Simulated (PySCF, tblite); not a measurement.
# C3H7BF2: bond homolysis, part 3 of 4

tblite 0.8.0 and PySCF 2.14.0. Atoms count from 0.

## 16. Relaxing the molecule at PBE0-D3(BJ)/def2-SVP

This step treats C2H4BF2 radical, labelled `C[CH]B(F)F` (the label fixes atoms and charge, not where charge and spin sit).

The job: settings as JSON, then the geometry in Å.

```
{"job": {"xc": "PBE0", "basis": "def2-SVP", "d3": "d3bj", "grid": 1, "kind": "geom"}, "charge": 0, "multiplicity": 2}
C      0.016124     0.165928    -0.286135
C      0.996527     1.075026     0.335096
B     -1.222919     0.617126    -1.025239
F     -2.088366    -0.231799    -1.573997
F     -1.546971     1.898763    -1.186199
H      0.229016    -0.889321    -0.186917
H      1.990132     0.909702    -0.090778
H      1.092082     0.858715     1.402850
H      0.715492     2.115601     0.200649
```

Output:

```text
step   0  E = -302.69250065  max force = 0.017328
step   1  E = -302.69365164  max force = 0.003135
step   2  E = -302.69373317  max force = 0.001311
step   3  E = -302.69373622  max force = 0.001332
step   4  E = -302.69375045  max force = 0.000307
optimisation converged
```

It took 18 s on 1 thread of Arm Neoverse V2, shared host.

Step by step:

```csv
step,energy from step 0 (eV),largest force component (eV/Å)
0,0.0000,0.8910
1,-0.0313,0.1612
2,-0.0335,0.0674
3,-0.0336,0.0685
4,-0.0340,0.0158
```

Close pairs (by a distance rule), those that changed most:

```csv
bond,before (Å),after (Å),change (Å)
C0–B2,1.512,1.530,+0.019
C0–H5,1.081,1.096,+0.015
C1–H8,1.086,1.099,+0.013
C1–H6,1.094,1.106,+0.012
C1–H7,1.094,1.105,+0.012
C0–C1,1.474,1.482,+0.007
B2–F3,1.331,1.325,-0.005
B2–F4,1.332,1.327,-0.004
```

The next job starts from the end point, and lists it.

```csv
at the end point,value
"rotational constants (GHz, main isotopes)","9.355, 3.433, 2.551"
dipole moment (D),2.30
⟨S²⟩,0.753
```

## 17. Single point (C2H4BF2 radical): M06-2X/def2-TZVP

Geometry: PBE0-D3(BJ)/def2-SVP.

The job: settings as JSON, then the geometry in Å.

```
{"job": {"kind": "sp", "xc": "M06-2X", "basis": "def2-TZVP", "grid": 3}, "charge": 0, "multiplicity": 2}
C     -0.000695     0.154759    -0.281025
C      1.019606     1.060614     0.296778
B     -1.264161     0.635596    -0.998154
F     -2.171956    -0.210946    -1.462597
F     -1.505124     1.928178    -1.180543
H      0.173159    -0.922584    -0.177239
H      2.014677     0.879579    -0.149570
H      1.146488     0.877929     1.379625
H      0.766443     2.120306     0.154060
```

Output:

```text
coarse grid: 36032 points
cycle   1  E = -303.1910923275  dE =  5.072e-01  |g| = 4.024e-01  |ddm| = 1.554e+00
cycle   2  E = -303.1949341241  dE = -3.842e-03  |g| = 4.558e-01  |ddm| = 4.572e-01
cycle   3  E = -303.2511452668  dE = -5.621e-02  |g| = 2.517e-02  |ddm| = 1.960e-01
cycle   4  E = -303.2516038404  dE = -4.586e-04  |g| = 1.343e-02  |ddm| = 3.243e-02
cycle   5  E = -303.2517198962  dE = -1.161e-04  |g| = 4.646e-03  |ddm| = 1.307e-02
cycle   6  E = -303.2517416560  dE = -2.176e-05  |g| = 1.432e-03  |ddm| = 5.715e-03
cycle   7  E = -303.2517446129  dE = -2.957e-06  |g| = 3.775e-04  |ddm| = 2.640e-03
final grid: 110040 points
cycle   8  E = -303.2522454538  dE = -5.961e-06  |g| = 2.152e-03  |ddm| = 9.291e-03
cycle   9  E = -303.2522453386  dE =  1.151e-07  |g| = 2.301e-03  |ddm| = 2.029e-03
cycle  10  E = -303.2522468027  dE = -1.464e-06  |g| = 1.330e-04  |ddm| = 9.947e-04
cycle  11  E = -303.2522468137  dE = -1.098e-08  |g| = 6.626e-05  |ddm| = 1.604e-04
cycle  12  E = -303.2522468169  dE = -3.275e-09  |g| = 2.144e-05  |ddm| = 7.296e-05
converged SCF energy = -303.2522468169
```

It took 27 s on 1 thread of Arm Neoverse V2, shared host.

## 18. Optimising the geometry with GFN2-xTB

This step treats C₃H₇ radical, labelled `C[CH]C` (the label fixes atoms and charge, not where charge and spin sit).

The job: settings as JSON, then the geometry in Å.

```
{"job": {"kind": "relax", "xc": "GFN2-xTB", "basis": "xTB"}, "charge": 0, "multiplicity": 2}
C      0.000600    -1.376000     0.420900
C      0.101100    -0.049100    -0.366000
C      0.959200     0.981000     0.407800
H     -0.544600    -1.205500     1.362000
H      0.971800    -1.794300     0.672100
H     -0.588500    -2.127500    -0.150600
H      0.637000    -0.263700    -1.310100
H      1.964300     0.618500     0.627100
H      0.486400     1.242400     1.368400
H      1.036900     1.915000    -0.169000
```

Output:

```text
step      E/eV     max force
  0    -269.11169    3.679
  1    -269.33636    2.153
  2    -269.45085    0.577
  3    -269.47707    0.434
  4    -269.49733    0.469
  5    -269.51470    0.565
  6    -269.53802    0.479
  7    -269.55681    0.375
  8    -269.57422    0.358
  9    -269.58673    0.308
 10    -269.59412    0.211
 11    -269.59823    0.154
 12    -269.60069    0.123
 13    -269.60246    0.097
 14    -269.60339    0.068
 15    -269.60372    0.041
 16    -269.60396    0.037
 17    -269.60422    0.048
 18    -269.60437    0.034
 19    -269.60444    0.023
 20    -269.60449    0.028
 21    -269.60457    0.037
 22    -269.60472    0.054
 23    -269.60491    0.051
 24    -269.60501    0.023
 25    -269.60505    0.017
 26    -269.60507    0.016
 27    -269.60509    0.018
 28    -269.60513    0.018
 29    -269.60515    0.015
 30    -269.60517    0.015
 31    -269.60520    0.015
 32    -269.60524    0.023
 33    -269.60529    0.026
 34    -269.60536    0.024
 35    -269.60543    0.028
 36    -269.60553    0.033
 37    -269.60571    0.052
 38    -269.60602    0.076
 39    -269.60642    0.087
 40    -269.60696    0.073
 41    -269.60754    0.066
 42    -269.60810    0.064
 43    -269.60859    0.054
 44    -269.60830    0.121
 45    -269.60883    0.021
 46    -269.60887    0.017
 47    -269.60890    0.016
 48    -269.60892    0.014
 49    -269.60893    0.005
```

The steps of the relaxation: (not every step is listed)

```csv
step,energy from step 0 (eV),largest force (eV/Å)
0,0.0000,3.6787
1,-0.2247,2.1529
2,-0.3392,0.5775
3,-0.3654,0.4343
4,-0.3856,0.4685
5,-0.4030,0.5646
6,-0.4263,0.4792
7,-0.4451,0.3749
8,-0.4625,0.3581
11,-0.4865,0.1540
14,-0.4917,0.0677
17,-0.4925,0.0475
20,-0.4928,0.0285
23,-0.4932,0.0513
26,-0.4934,0.0157
29,-0.4935,0.0149
32,-0.4935,0.0229
35,-0.4937,0.0285
38,-0.4943,0.0762
41,-0.4958,0.0664
44,-0.4966,0.1206
45,-0.4971,0.0208
46,-0.4972,0.0170
47,-0.4972,0.0163
48,-0.4972,0.0136
49,-0.4972,0.0051
```

Close pairs (by a distance rule), those that changed most:

```csv
bond,before (Å),after (Å),change (Å)
C1–C2,1.548,1.478,-0.070
C0–C1,1.546,1.478,-0.068
C1–H6,1.107,1.077,-0.030
C0–H5,1.113,1.090,-0.023
C2–H8,1.102,1.089,-0.013
C0–H4,1.087,1.099,+0.012
C0–H3,1.101,1.090,-0.011
C2–H9,1.100,1.090,-0.010
```

The end geometry stands in the next job.

## 19. Harmonic vibrations with GFN2-xTB

The job: settings as JSON, then the geometry in Å.

```
{"job": {"kind": "ir", "xc": "GFN2-xTB", "basis": "xTB"}, "charge": 0, "multiplicity": 2}
C     -0.010494    -1.390676     0.429582
C      0.479089    -0.200623    -0.297113
C      0.966673     1.000457     0.412492
H     -0.462058    -1.109642     1.380446
H      0.804869    -2.093032     0.652732
H     -0.742280    -1.938765    -0.164228
H      0.669641    -0.285154    -1.353442
H      2.046021     0.943263     0.611352
H      0.466865     1.115170     1.373515
H      0.805782     1.899892    -0.182721
```

Output:

```text
mode    cm-1     km/mol
  1      60.1      0.11
  2      75.7      1.90
  3     387.9      5.94
  4     421.4     18.96
  5     940.7      1.59
  6     946.5      2.59
  7     956.7      0.00
  8    1028.4      3.20
  9    1167.8     10.77
 10    1181.1      4.15
 11    1343.6     35.40
 12    1393.4      9.03
 13    1405.8      2.19
 14    1465.4      0.04
 15    1475.1      6.42
 16    1481.8      0.73
 17    1484.6      3.79
 18    2855.0     19.38
 19    2860.3     62.50
 20    2990.7     34.85
 21    2994.3     32.85
 22    3005.6      6.45
 23    3010.6     61.05
 24    3106.5     63.83
ZPE 227.524  H(298)-E 243.892  G(298)-E 156.095 kJ/mol  S 294.47 J/(mol K)
```

The strongest bands and the atoms that carry them (share of the mass-weighted mode):

```csv
cm⁻¹,km/mol,atoms
421,19.0,"H6 57 %, C1 21 %"
1344,35.4,"C1 46 %, H6 25 %"
2855,19.4,"H4 54 %, H7 38 %"
2860,62.5,"H7 54 %, H4 38 %"
2991,34.9,H9 91 %
2994,32.9,H5 89 %
3011,61.0,"H8 71 %, H3 18 %"
3106,63.8,H6 92 %
```

## 20. Geometry optimisation at PBE0-D3(BJ)/def2-SVP

This step treats C3H7 radical, labelled `C[CH]C` (the label fixes atoms and charge, not where charge and spin sit).

The job, as its differences from that of step 19:

```diff
@@ -1,2 +1,2 @@
-{"job": {"kind": "ir", "xc": "GFN2-xTB", "basis": "xTB"}, "charge": 0, "multiplicity": 2}
+{"job": {"xc": "PBE0", "basis": "def2-SVP", "d3": "d3bj", "grid": 1, "kind": "geom"}, "charge": 0, "multiplicity": 2}
 C     -0.010494    -1.390676     0.429582
```

Output:

```text
step   0  E = -118.24341029  max force = 0.013256
step   1  E = -118.24459084  max force = 0.002972
step   2  E = -118.24468137  max force = 0.000538
step   3  E = -118.24477876  max force = 0.001735
step   4  E = -118.24479446  max force = 0.000601
step   5  E = -118.24480134  max force = 0.000146
optimisation converged
```

It took 15 s on 1 thread of Arm Neoverse V2, shared host.

Step by step:

```csv
step,energy from step 0 (eV),largest force component (eV/Å)
0,0.0000,0.6817
1,-0.0321,0.1528
2,-0.0346,0.0277
3,-0.0372,0.0892
4,-0.0377,0.0309
5,-0.0379,0.0075
```

Distances of close pairs at the start and the end, largest changes first:

```csv
bond,before (Å),after (Å),change (Å)
C1–H6,1.077,1.095,+0.018
C2–H8,1.089,1.104,+0.015
C0–H3,1.090,1.104,+0.015
C2–H7,1.099,1.111,+0.012
C0–H4,1.099,1.111,+0.012
C0–H5,1.090,1.100,+0.010
C2–H9,1.090,1.100,+0.010
C0–C1,1.478,1.484,+0.007
```

Where it ended (Å):

```csv
atom,x (Å),y (Å),z (Å)
C0,0.0125,-1.4019,0.4228
C1,0.3729,-0.1572,-0.3013
C2,0.9818,0.9957,0.4083
H3,-0.5171,-1.1847,1.3673
H4,0.9088,-1.9932,0.7062
H5,-0.6256,-2.0645,-0.1812
H6,0.4169,-0.1814,-1.3950
H7,2.0403,0.8033,0.6839
H8,0.4576,1.2134,1.3557
H9,0.9757,1.9108,-0.2029
```

```csv
at the end point,value
point group (found at 0.08 Å tolerance),Cs
"rotational constants (GHz, main isotopes)","37.379, 8.349, 7.466"
dipole moment (D),0.26
⟨S²⟩,0.755
```

## 21. Geometry optimisation with GFN2-xTB

This step treats BF2 radical, labelled `F[B]F` (the label fixes atoms and charge, not where charge and spin sit).

The job: settings as JSON, then the geometry in Å.

```
{"job": {"kind": "relax", "xc": "GFN2-xTB", "basis": "xTB"}, "charge": 0, "multiplicity": 2}
B     -1.248700     0.510400    -0.829100
F     -2.386600    -0.194000    -0.864000
F     -1.354500     1.748600    -1.272200
```

Output:

```text
step      E/eV     max force
  0    -291.01438    0.774
  1    -291.02228    0.098
  2    -291.02261    0.077
  3    -291.02317    0.011
  4    -291.02317    0.001
```

The steps of the relaxation:

```csv
step,energy from step 0 (eV),largest force (eV/Å)
0,0.0000,0.7744
1,-0.0079,0.0979
2,-0.0082,0.0768
3,-0.0088,0.0108
4,-0.0088,0.0010
```

Distances of close pairs at the start and the end, largest changes first:

```csv
bond,before (Å),after (Å),change (Å)
B0–F1,1.339,1.318,-0.021
B0–F2,1.319,1.318,-0.001
```

The final coordinates are the input of the step that follows.

## 22. Vibrational analysis with GFN2-xTB

The job: settings as JSON, then the geometry in Å.

```
{"job": {"kind": "ir", "xc": "GFN2-xTB", "basis": "xTB"}, "charge": 0, "multiplicity": 2}
B     -1.251986     0.504611    -0.827934
F     -2.377154    -0.180768    -0.866192
F     -1.360552     1.741144    -1.271197
```

Output:

```text
mode    cm-1     km/mol
  1     476.4     25.69
  2    1189.2     74.22
  3    1245.5    401.14
ZPE 17.412  H(298)-E 28.046  G(298)-E -45.806 kJ/mol  S 247.70 J/(mol K)
```

The strongest bands and the atoms that carry them (share of the mass-weighted mode):

```csv
cm⁻¹,km/mol,atoms
476,25.7,"F1 40 %, F2 40 %, B0 20 %"
1189,74.2,"B0 57 %, F2 21 %, F1 21 %"
1246,401.1,"B0 71 %, F1 15 %, F2 15 %"
```

## 23. Relaxing the molecule at PBE0-D3(BJ)/def2-SVP

This step treats BF2 radical, labelled `F[B]F` (the label fixes atoms and charge, not where charge and spin sit).

The job: settings as JSON, then the geometry in Å.

```
{"job": {"xc": "PBE0", "basis": "def2-SVP", "d3": "d3bj", "grid": 1, "kind": "geom"}, "charge": 0, "multiplicity": 2}
B     -1.251986     0.504611    -0.827934
F     -2.377154    -0.180768    -0.866192
F     -1.360552     1.741144    -1.271197
```

Output:

```text
step   0  E = -224.16899968  max force = 0.024326
step   1  E = -224.17096673  max force = 0.007312
step   2  E = -224.17108070  max force = 0.001480
step   3  E = -224.17108224  max force = 0.000606
step   4  E = -224.17107514  max force = 0.000849
step   5  E = -224.17107647  max force = 0.000522
step   6  E = -224.17107750  max force = 0.000171
optimisation converged
```

Run time: 3.8 s. Hardware: 1 thread of Arm Neoverse V2, shared host.

The steps of the relaxation:

```csv
step,energy from step 0 (eV),largest force component (eV/Å)
0,0.0000,1.2509
1,-0.0535,0.3760
2,-0.0566,0.0761
3,-0.0567,0.0312
4,-0.0565,0.0437
5,-0.0565,0.0268
6,-0.0565,0.0088
```

Close pairs (by a distance rule), those that changed most:

```csv
bond,before (Å),after (Å),change (Å)
B0–F2,1.318,1.306,-0.012
B0–F1,1.318,1.307,-0.011
```

The end geometry:

```xyz
3

B    -1.30243    0.50844   -0.83868
F    -2.41061   -0.18379   -0.85569
F    -1.27665    1.74033   -1.27095
```

```csv
at the end point,value
point group (found at 0.08 Å tolerance),C2v
"rotational constants (GHz, main isotopes)","142.3, 10.309, 9.613"
dipole moment (D),0.25
⟨S²⟩,0.752
```

## 24. Single point (C₃H₇ radical): M06-2X/def2-TZVP

Geometry: PBE0-D3(BJ)/def2-SVP.

The job: settings as JSON, then the geometry in Å.

```
{"job": {"kind": "sp", "xc": "M06-2X", "basis": "def2-TZVP", "grid": 3}, "charge": 0, "multiplicity": 2}
C      0.012456    -1.401904     0.422793
C      0.372862    -0.157169    -0.301263
C      0.981775     0.995699     0.408302
H     -0.517098    -1.184658     1.367304
H      0.908806    -1.993244     0.706164
H     -0.625591    -2.064491    -0.181183
H      0.416904    -0.181447    -1.395049
H      2.040296     0.803293     0.683908
H      0.457606     1.213416     1.355657
H      0.975730     1.910816    -0.202855
```

Output:

```text
coarse grid: 32848 points
cycle   1  E = -118.4252010853  dE =  1.298e-01  |g| = 1.723e-01  |ddm| = 1.453e+00
cycle   2  E = -118.4371274576  dE = -1.193e-02  |g| = 1.204e-01  |ddm| = 2.252e-01
cycle   3  E = -118.4447421662  dE = -7.615e-03  |g| = 2.513e-02  |ddm| = 1.076e-01
cycle   4  E = -118.4452957805  dE = -5.536e-04  |g| = 6.278e-03  |ddm| = 3.265e-02
cycle   5  E = -118.4453399641  dE = -4.418e-05  |g| = 3.333e-03  |ddm| = 1.118e-02
cycle   6  E = -118.4453489451  dE = -8.981e-06  |g| = 8.372e-04  |ddm| = 3.935e-03
final grid: 111016 points
cycle   7  E = -118.4461297332  dE = -6.865e-06  |g| = 8.408e-04  |ddm| = 7.253e-03
cycle   8  E = -118.4461300253  dE = -2.921e-07  |g| = 6.288e-04  |ddm| = 1.411e-03
cycle   9  E = -118.4461302289  dE = -2.036e-07  |g| = 1.212e-04  |ddm| = 5.758e-04
cycle  10  E = -118.4461302446  dE = -1.571e-08  |g| = 4.424e-05  |ddm| = 3.105e-04
cycle  11  E = -118.4461302466  dE = -1.984e-09  |g| = 1.279e-05  |ddm| = 9.241e-05
converged SCF energy = -118.4461302466
```

Run time: 19 s. Hardware: 1 thread of Arm Neoverse V2, shared host.

## 25. Single point (BF2 radical): M06-2X/def2-TZVP

Geometry: PBE0-D3(BJ)/def2-SVP.

The job: settings as JSON, then the geometry in Å.

```
{"job": {"kind": "sp", "xc": "M06-2X", "basis": "def2-TZVP", "grid": 3}, "charge": 0, "multiplicity": 2}
B     -1.302429     0.508444    -0.838676
F     -2.410613    -0.183787    -0.855694
F     -1.276650     1.740330    -1.270953
```

Output:

```text
coarse grid: 15784 points
cycle   1  E = -224.5387014941  dE =  3.184e-01  |g| = 3.881e-01  |ddm| = 1.099e+00
cycle   2  E = -224.5358139807  dE =  2.888e-03  |g| = 4.684e-01  |ddm| = 4.015e-01
cycle   3  E = -224.5986471181  dE = -6.283e-02  |g| = 2.746e-02  |ddm| = 1.735e-01
cycle   4  E = -224.5991733592  dE = -5.262e-04  |g| = 8.298e-03  |ddm| = 4.056e-02
cycle   5  E = -224.5992610801  dE = -8.772e-05  |g| = 2.035e-03  |ddm| = 1.791e-02
cycle   6  E = -224.5992663713  dE = -5.291e-06  |g| = 5.900e-04  |ddm| = 4.286e-03
final grid: 42576 points
cycle   7  E = -224.5993529431  dE = -2.090e-06  |g| = 1.770e-03  |ddm| = 5.188e-03
cycle   8  E = -224.5993527284  dE =  2.147e-07  |g| = 1.974e-03  |ddm| = 1.367e-03
cycle   9  E = -224.5993537520  dE = -1.024e-06  |g| = 9.774e-05  |ddm| = 6.890e-04
cycle  10  E = -224.5993537579  dE = -5.895e-09  |g| = 4.041e-05  |ddm| = 9.019e-05
converged SCF energy = -224.5993537579
```

Run time: 3.6 s. Hardware: 1 thread of Arm Neoverse V2, shared host.

(Part 3 of 4 ends here.)
